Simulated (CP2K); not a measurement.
# SiNH4SF (SMILES N[SiH](F)S): GFN0-xTB, part 2 of 2

CP2K 2026.2. The steps go on from the part before.

### Step 3. The distorted shape, same level

Contents of run.inp:

```
&force_eval
  method QS
  &dft
    charge 0
    multiplicity 1
    &qs
      method XTB
      eps_default 1.0E-10
      &xtb
        gfn_type 0
        check_atomic_charges F
      &end xtb
    &end qs
    &poisson
      periodic NONE
      poisson_solver ANALYTIC
    &end poisson
    &scf
      scf_guess ATOMIC
      eps_scf 1.0E-07
      max_scf 150
      added_mos 4
      &diagonalization
        algorithm STANDARD
      &end diagonalization
      &mixing
        method DIRECT_P_MIXING
        alpha 0.4
      &end mixing
    &end scf
    &print
      &moments
        periodic F
        reference COM
        max_moment 1
      &end moments
      &mo ON
        energies T
        occupation_numbers T
        ndigits 6
        &each
          qs_scf 0
        &end each
        add_last NUMERIC
      &end mo
      &hirshfeld OFF
      &end hirshfeld
    &end print
  &end dft
  &subsys
    &cell
      abc [angstrom] 11.1 11.5 11.1
      periodic NONE
    &end cell
    &coord
      N     -0.926427     0.966102     0.391382
      Si     0.398408    -0.096161     0.216475
      F      1.697195     0.458006    -0.453983
      S     -0.318657    -1.634625    -1.099551
      H     -1.006035     1.523492     1.254803
      H     -1.444728     1.293938    -0.356961
      H      0.827106    -0.607555     1.544314
      H      0.910942    -1.941846    -1.570048
    &end coord
    &topology
      &center_coordinates
      &end center_coordinates
    &end topology
  &end subsys
  &print
    &forces ON
    &end forces
  &end print
&end force_eval

&global
  project_name run
  run_type ENERGY_FORCE
  print_level MEDIUM
&end global
```

The run is started by

```sh
$ OMP_NUM_THREADS=1 cp2k.psmp -i run.inp -o run.out
```

What it wrote:

```text
CP2K| version string:                                       CP2K version 2026.2
 CP2K| Input file name                                                   run.inp

 GLOBAL| Basis set file name                                           BASIS_SET
 GLOBAL| Potential file name                                           POTENTIAL
 GLOBAL| Coordinate file name                                      __STD_INPUT__
 GLOBAL| Method name                                                        CP2K
 GLOBAL| Project name                                                        run
 GLOBAL| Run type                                                   ENERGY_FORCE
 GLOBAL| FFT library                                                       FFTW3
 GLOBAL| Diagonalization library                                       ScaLAPACK
 GLOBAL| Global print level                                               MEDIUM
 GLOBAL| Total number of message passing processes                             1
 GLOBAL| Number of threads for this process                                    1
 GLOBAL| CPU model name                          AMD EPYC 9R45 96-Core Processor

 CELL| Volume [angstrom^3]:                                          1416.915000
 CELL| Vector a [angstrom]:      11.100     0.000     0.000   |a| =    11.100000
 CELL| Vector b [angstrom]:       0.000    11.500     0.000   |b| =    11.500000
 CELL| Vector c [angstrom]:       0.000     0.000    11.100   |c| =    11.100000
 CELL| Angle (b,c), alpha [degree]:                                    90.000000
 CELL| Angle (a,c), beta  [degree]:                                    90.000000
 CELL| Angle (a,b), gamma [degree]:                                    90.000000
 CELL| Numerically orthorhombic:                                             YES
 CELL| Periodicity                                                          NONE

 GENERATE|  Preliminary Number of Bonds generated:                             0
 GENERATE|  Achieved consistency in connectivity generation.

 xTB| Parameter file                                             xTB0_parameters
 xTB| Basis expansion STO-NG                                                   6
 xTB| Basis expansion STO-NG for Hydrogen                                      4
 xTB| Repulsive pair potential accuracy                               0.1000E-09
 xTB| Repulsive enhancement factor                                     -0.090000
 xTB| Halogen interaction potential                                            T
 xTB| Halogen interaction potential cutoff radius                         20.000
 xTB| Nonbonded interactions                                                   F
 xTB| vdW potential type:                                                  DFTD4
 xTB| D4 Dispersion: Parameter                                         dftd3.dat
 xTB| Huckel constants ks kp kd                        2.000     2.487     2.270
 xTB| Huckel constants ksp k2sh                                  2.243     1.124
 xTB| Mataga-Nishimoto exponent                                            2.000
 xTB| Repulsion potential exponent                                         1.500
 xTB| Coordination number scaling kcn(s) kcn(p) kc     0.006    -0.003    -0.005
 xTB| Electronegativity scaling                                            0.000
 xTB| Halogen potential scaling kxr kx2                          1.300     0.440
 xTB| SCC mixer:                                                       NONE
 xTB| tblite accuracy:                                                 1.000E+00
 xTB| tblite SCC mixer damping:                                            0.400
 xTB| tblite SCC mixer iterations:                                           250
 xTB| tblite SCC mixer memory:                                               250
 xTB| tblite SCC mixer solver:                                         GVD
 xTB| tblite SCC mixer omega0:                                         1.000E-02
 xTB| tblite SCC mixer min weight:                                     1.000E+00
 xTB| tblite SCC mixer max weight:                                     1.000E+05
 xTB| tblite SCC mixer weight factor:                                  1.000E-02

 vdW POTENTIAL|                                                   Pair Potential
 vdW POTENTIAL|          DFT-D4(Version 4.0)
 vdW POTENTIAL|          see
 vdW POTENTIAL|          E. Caldeweyher et al, PCCP 22: 8499 (2020)
 vdW POTENTIAL|          E. Caldeweyher et al, JCP 150: 154122 (2019)
 vdW POTENTIAL|          E. Caldeweyher et al, JCP 147: 034112 (2017)

 ATOMIC KIND INFORMATION

  1. Atomic kind: N                                     Number of atoms:       1

     Orbital Basis Set                                           Nitrogen_STO-6G

       Number of orbital shell sets:                                           2
       Number of orbital shells:                                               2
       Number of primitive Cartesian functions:                               12
       Number of Cartesian basis functions:                                    4
       Number of spherical basis functions:                                    4
       Norm type:                                                              2

     AE Potential information for                                       Nitrogen
       Gaussian exponent of the core charge distribution:               3.555556
       Electronic configuration (s p d ...):                       2   3   0   0

  2. Atomic kind: Si                                    Number of atoms:       1

     Orbital Basis Set                                            Silicon_STO-6G

       Number of orbital shell sets:                                           3
       Number of orbital shells:                                               3
       Number of primitive Cartesian functions:                               18
       Number of Cartesian basis functions:                                   10
       Number of spherical basis functions:                                    9
       Norm type:                                                              2

     AE Potential information for                                        Silicon
       Gaussian exponent of the core charge distribution:               1.623245
       Electronic configuration (s p d ...):                       2   2   0   0

  3. Atomic kind: F                                     Number of atoms:       1

     Orbital Basis Set                                           Fluorine_STO-6G

       Number of orbital shell sets:                                           2
       Number of orbital shells:                                               2
       Number of primitive Cartesian functions:                               12
       Number of Cartesian basis functions:                                    4
       Number of spherical basis functions:                                    4
       Norm type:                                                              2

     AE Potential information for                                       Fluorine
       Gaussian exponent of the core charge distribution:               3.858025
       Electronic configuration (s p d ...):                       2   5   0   0

  4. Atomic kind: S                                     Number of atoms:       1

     Orbital Basis Set                                             Sulfur_STO-6G

       Number of orbital shell sets:                                           3
       Number of orbital shells:                                               3
       Number of primitive Cartesian functions:                               18
       Number of Cartesian basis functions:                                   10
       Number of spherical basis functions:                                    9
       Norm type:                                                              2

     AE Potential information for                                         Sulfur
       Gaussian exponent of the core charge distribution:               1.922338
       Electronic configuration (s p d ...):                       2   4   0   0

  5. Atomic kind: H                                     Number of atoms:       4

     Orbital Basis Set                                           Hydrogen_STO-4G

       Number of orbital shell sets:                                           2
       Number of orbital shells:                                               2
       Number of primitive Cartesian functions:                               16
       Number of Cartesian basis functions:                                    2
       Number of spherical basis functions:                                    2
       Norm type:                                                              2

     AE Potential information for                                       Hydrogen
       Gaussian exponent of the core charge distribution:              12.500000
       Electronic configuration (s p d ...):                       1   0   0   0

 MOLECULE KIND INFORMATION

 All atoms are their own molecule, skipping detailed information

 TOTAL NUMBERS AND MAXIMUM NUMBERS

  Total number of            - Atomic kinds:                                   5
                             - Atoms:                                          8
                             - Shell sets:                                    18
                             - Shells:                                        18
                             - Primitive Cartesian functions:                124
                             - Cartesian basis functions:                     36
                             - Spherical basis functions:                     34

  Maximum angular momentum of the orbital basis functions:                     2

 MODULE QUICKSTEP: ATOMIC COORDINATES IN ANGSTROM

   Atom Kind Element         X             Y             Z       Z(eff)     Mass
      1    1 N     7      4.497339      6.925279      5.954249   5.0000  14.0067
      2    2 Si   14      5.822174      5.863016      5.779342   4.0000  28.0855
      3    3 F     9      7.120961      6.417183      5.108884   7.0000  18.9984
[... 4 lines of this table left out ...]
      8    5 H     1      6.334708      4.017331      3.992819   1.0000   1.0079

                        added MOs                                         4    0
                        --------------------------------------------------------
                        No outer SCF

 PW_GRID| Information for grid number                                          1
 PW_GRID| Cutoff [a.u.]                                                      1.0
 PW_GRID| spherical cutoff:                                                   NO
 PW_GRID|   Bounds   1             -4       4                Points:           9
 PW_GRID|   Bounds   2             -4       4                Points:           9
 PW_GRID|   Bounds   3             -4       4                Points:           9
 PW_GRID| Volume element (a.u.^3)   13.12         Volume (a.u.^3)      9561.8165
 PW_GRID| Grid span                                                    FULLSPACE

 POISSON| Solver                                                        ANALYTIC
 POISSON| Periodicity                                                       NONE

 EEQ| Molecular solver time[s]                                             0.000

 Extrapolation method: initial_guess

 Number of electrons:                                                         26
 Number of occupied orbitals:                                                 13
 Number of molecular orbitals:                                                17

 Number of orbital functions:                                                 34
 Number of independent orbital functions:                                     34

 MO| EIGENVALUES AND OCCUPATION NUMBERS
 MO|
 MO|  Index      Eigenvalue [a.u.]        Eigenvalue [eV]             Occupation
 MO|      1              -0.823092             -22.397483               2.000000
 MO|      2              -0.745314             -20.281018               2.000000
 MO|      3              -0.680710             -18.523073               2.000000
[... 13 lines of this table left out ...]
 MO|     17              -0.169037              -4.599738               0.000000
 MO| Sum:                                                              26.000000
 MO| E(Fermi):           -0.419442 a.u.        -11.413592 eV
 MO| Band gap:            0.193620 a.u.          5.268660 eV

 Diagonalization                       Time:      0.00            -14.1386130822
  Core Hamiltonian energy:                                    -14.08882521834984
  Repulsive potential energy:                                   0.12526138613731
  SRB Correction energy:                                       -0.00000000000000
  Charge equilibration energy:                                 -0.17290509684900
  Dispersion energy:                                           -0.00214415312653

  Total energy:                                               -14.13861308218806

 MULLIKEN POPULATION ANALYSIS

  # Atom   Element   Kind        Atomic population                    Net charge
       1     N          1                 5.574897                     -0.574897
       2     Si         2                 2.843754                      1.156246
       3     F          3                 7.324900                     -0.324900
[... 4 lines of this table left out ...]
       8     H          5                 0.878032                      0.121968
 # Total charge                          26.000000                     -0.000000

 TB_DIPOLE| Dipole type                                             non-periodic
 TB_DIPOLE| Ref. Point [Bohr]      10.62900628      10.62710868       9.90094674
 TB_DIPOLE| Moment [a.u.]           0.24052884       0.35955111       0.35521941
 TB_DIPOLE| Moment [Debye]          0.61136327       0.91388768       0.90287759
 TB_DIPOLE| Derivative [a.u.]       0.00000000       0.00000000       0.00000000

 MO| EIGENVALUES AND OCCUPATION NUMBERS
 MO|
 MO|  Index      Eigenvalue [a.u.]        Eigenvalue [eV]             Occupation
 MO|      1              -0.823092             -22.397483               2.000000
 MO|      2              -0.745314             -20.281018               2.000000
 MO|      3              -0.680710             -18.523073               2.000000
[... 13 lines of this table left out ...]
 MO|     17              -0.169037              -4.599738               0.000000
 MO| Sum:                                                              26.000000
 MO| E(Fermi):           -0.419442 a.u.        -11.413592 eV
 MO| Band gap:            0.193620 a.u.          5.268660 eV

 EEQ| Molecular solver time[s]                                             0.000
 EEQ| Molecular solver time[s]                                             0.000

 ENERGY| Total FORCE_EVAL ( QS ) energy [hartree]            -14.138613082188057

 FORCES| Atomic forces [hartree/bohr]
 FORCES|   Atom     x               y               z               |f|
 FORCES|      1  2.07314008E-02  3.31366624E-05  4.90422677E-02   5.32441180E-02
 FORCES|      2 -2.98086473E-02 -4.40126094E-02  1.29883378E-02   5.47207654E-02
 FORCES|      3  3.26578701E-02  1.92229954E-02 -1.60386867E-02   4.11497205E-02
[... 5 lines of this table left out ...]
 FORCES| Sum    -7.11236625E-17  9.15066634E-17 -2.92300906E-16
 FORCES| Total atomic force                                       3.14438968E-16

 MEMORY| Estimated peak process memory [MiB]                                 189

 -------------------------------------------------------------------------------
 ----                             MULTIGRID INFO                            ----
 -------------------------------------------------------------------------------
 total grid count     :          5852              cutoff [a.u.]            1.00

 -------------------------------------------------------------------------------
 -                                                                             -
 -                                T I M I N G                                  -
 -                                                                             -
 -------------------------------------------------------------------------------
 SUBROUTINE                       CALLS  ASD         SELF TIME        TOTAL TIME
                                MAXIMUM       AVERAGE  MAXIMUM  AVERAGE  MAXIMUM
 CP2K                                 1  1.0    0.003    0.003    0.018    0.018
 qs_init_subsys                       1  2.0    0.001    0.001    0.008    0.008
 qs_forces                            1  2.0    0.000    0.000    0.006    0.006
 qs_energies                          1  3.0    0.000    0.000    0.005    0.005
 qs_env_setup                         1  3.0    0.000    0.000    0.003    0.003
 qs_env_rebuild_pw_env                3  3.7    0.000    0.000    0.002    0.002
 pw_env_rebuild                       1  5.0    0.000    0.000    0.002    0.002
 parser_read_line                  1019  3.0    0.000    0.000    0.002    0.002
 parser_read_line_low                 5  4.0    0.002    0.002    0.002    0.002
 compute_max_radius                   1  6.0    0.002    0.002    0.002    0.002
 build_gfn0_xtb_matrices              2  4.0    0.001    0.001    0.002    0.002
 init_scf_run                         1  4.0    0.000    0.000    0.002    0.002
 cp_dbcsr_plus_fm_fm_t                3  7.0    0.000    0.000    0.002    0.002
 scf_env_initial_rho_setup            1  5.0    0.000    0.000    0.001    0.001
 calculate_first_density_matrix       1  6.0    0.000    0.000    0.001    0.001
 -------------------------------------------------------------------------------

 -------------------------------------------------------------------------------
```

Wall time 0.83 s (1 thread of AMD EPYC 9R45 (Zen 5), shared host); peak memory 0.19 GiB.

### Step 4. Summary of results

What follows sums up all 2 parts.

At GFN0-xTB:

| quantity | value |
| --- | --- |
| first shape: total energy | -14.14430 Eh |
| first shape: dipole moment (from atomic charges alone) | 0.92 D |
| first shape: HOMO energy | -11.43 eV |
| first shape: LUMO energy | -6.04 eV |
| first shape: HOMO–LUMO gap | 5.40 eV |
| first shape: dispersion energy | -5.61 kJ/mol |
| first shape: largest force on an atom | 1.806 eV/Å |
| distorted shape: total energy | -14.13861 Eh |
| distorted shape: dipole moment (from atomic charges alone) | 1.42 D |
| distorted shape: HOMO energy | -11.41 eV |
| distorted shape: LUMO energy | -6.14 eV |
| distorted shape: HOMO–LUMO gap | 5.27 eV |
| distorted shape: dispersion energy | -5.63 kJ/mol |
| distorted shape: largest force on an atom | 2.814 eV/Å |
| energy change with the atoms displaced | 0.155 eV |

What this shows: With the atoms displaced the energy rises by 0.15 eV (3.6 kcal/mol). The first shape isn't relaxed at this level, so the change isn't measured from a minimum. The largest force (first shape) is 1.81 eV/Å: the shape isn't a stationary point for this species at this level. The dipole (first shape) comes from point charges on the atoms alone, without atomic dipoles, so it is partial. The dipole (distorted shape) comes from point charges on the atoms alone, without atomic dipoles, so it is partial.
